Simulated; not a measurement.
# TaS3: one candidate structure

Aim: relax TaS3 from this start, BCl3 type (P6_3/m, No. 176), and see where it ends.

Method: DFT PBE, scalar-relativistic, plane waves, PAW.

4 further runs of the same task are left out: 4 set aside as unsound or not needed.

### Step 1. The starting structure

Symmetry: P6_3/m, No. 176, hexagonal system. Conventional cell: a = 5.973 Å, b = 5.973 Å, c = 6.435 Å, α = 90.00°, β = 90.00°, γ = 120.00°. Ta (site symmetry -6) is surrounded by 3 S at 1.73 Å. Around S (site symmetry m) lie 1 Ta at 1.73 Å.

As a file:

```xyz
8
Lattice="5.9732 0.0000 0.0000 -2.9866 5.1730 0.0000 0.0000 0.0000 6.4350" Properties=species:S:1:pos:R:3 pbc="T T T"
Ta    0.0000    3.4486    1.6087
Ta    2.9866    1.7243    4.8262
S    -0.8521    1.9466    1.6087
S     3.8614    0.2354    4.8262
S     1.7269    3.4618    1.6087
S     3.8387    3.2264    4.8262
S    -0.8748    4.9376    1.6087
S     1.2598    1.7112    4.8262
```

This is candidate A: BCl3 type (P6_3/m, No. 176).

### Step 2. Quick check of gap, pressure and forces (candidate A)

File input.yaml:

```yaml
crystal:
  lattice:
    - [5.9732303479, 0.0, 0.0]
    - [-2.986615174, 5.172969224, 0.0]
    - [0.0, 0.0, 6.4349788145]
  atoms:
    - { symbol: Ta, position: [0.3333333333, 0.6666666667, 0.25] }
    - { symbol: Ta, position: [0.6666666667, 0.3333333333, 0.75] }
    - { symbol: S, position: [0.0455, 0.3763, 0.25] }
    - { symbol: S, position: [0.6692, 0.0455, 0.75] }
    - { symbol: S, position: [0.6237, 0.6692, 0.25] }
    - { symbol: S, position: [0.9545, 0.6237, 0.75] }
    - { symbol: S, position: [0.3308, 0.9545, 0.25] }
    - { symbol: S, position: [0.3763, 0.3308, 0.75] }
basis:
  ecutwfc: 420
kpoints:
  mp_grid: { grid: [6, 6, 4] }
hamiltonian:
  xc: pbe
scf:
  occupations: { method: gaussian, width: 0.1 }
  lower_state_search: "off"
output:
  forces: true
  stress: true
  eigenvalues: true
```

Launch:

```sh
> dft run input.yaml --threads 1 --pin off --max-ram 2560MiB --backend cpu --events-out ev --progress --plain --runs-dir out
```

The program printed (excerpt; [...] marks lines left out):

```text
[...]
SCF converged after 8 iterations
Free energy (F): -25240.215607 eV
[...]
E sigma→0 (E₀):  -25240.201970 eV
Entropy (-TS):   -0.027274 eV (-3.409 meV/atom)
Fermi energy:    5.492512 eV
[...]
--- Forces (eV/Å), atoms counted from 1 ---
  atom   1  Ta     0.00000000    -0.00000000     0.00000000
  atom   2  Ta    -0.00000000     0.00000000    -0.00000000
  atom   3  S    -15.13109415   -26.73503830     0.00000000
  atom   4  S     15.58767526   -26.47143107     0.00000000
  atom   5  S     30.71876941     0.26360722    -0.00000000
  atom   6  S     15.13109415    26.73503830    -0.00000000
  atom   7  S    -15.58767526    26.47143107    -0.00000000
  atom   8  S    -30.71876941    -0.26360722     0.00000000
[...]
--- Stress (GPa, compression-positive) ---
      126.966958       0.000001       0.000000
       -0.000001     126.966958      -0.000000
        0.000000      -0.000000      -0.723009
  P = ⅓ Tr σ = 84.4036 GPa (844.036 kbar)
--- Band table (eV; the first three rows and the last of 24) ---
[...]
```

Run time: 10 s. Hardware: 1 thread of Arm Neoverse V2, shared host; peak memory 0.46 GiB.

From the probe: pressure 84.4 GPa, largest force 30.72 eV/Å, gap on this mesh none (metal). With stress or forces this large, a rough relaxation on a coarse mesh goes ahead of the careful one.

(Continued in part 2 of 4.)
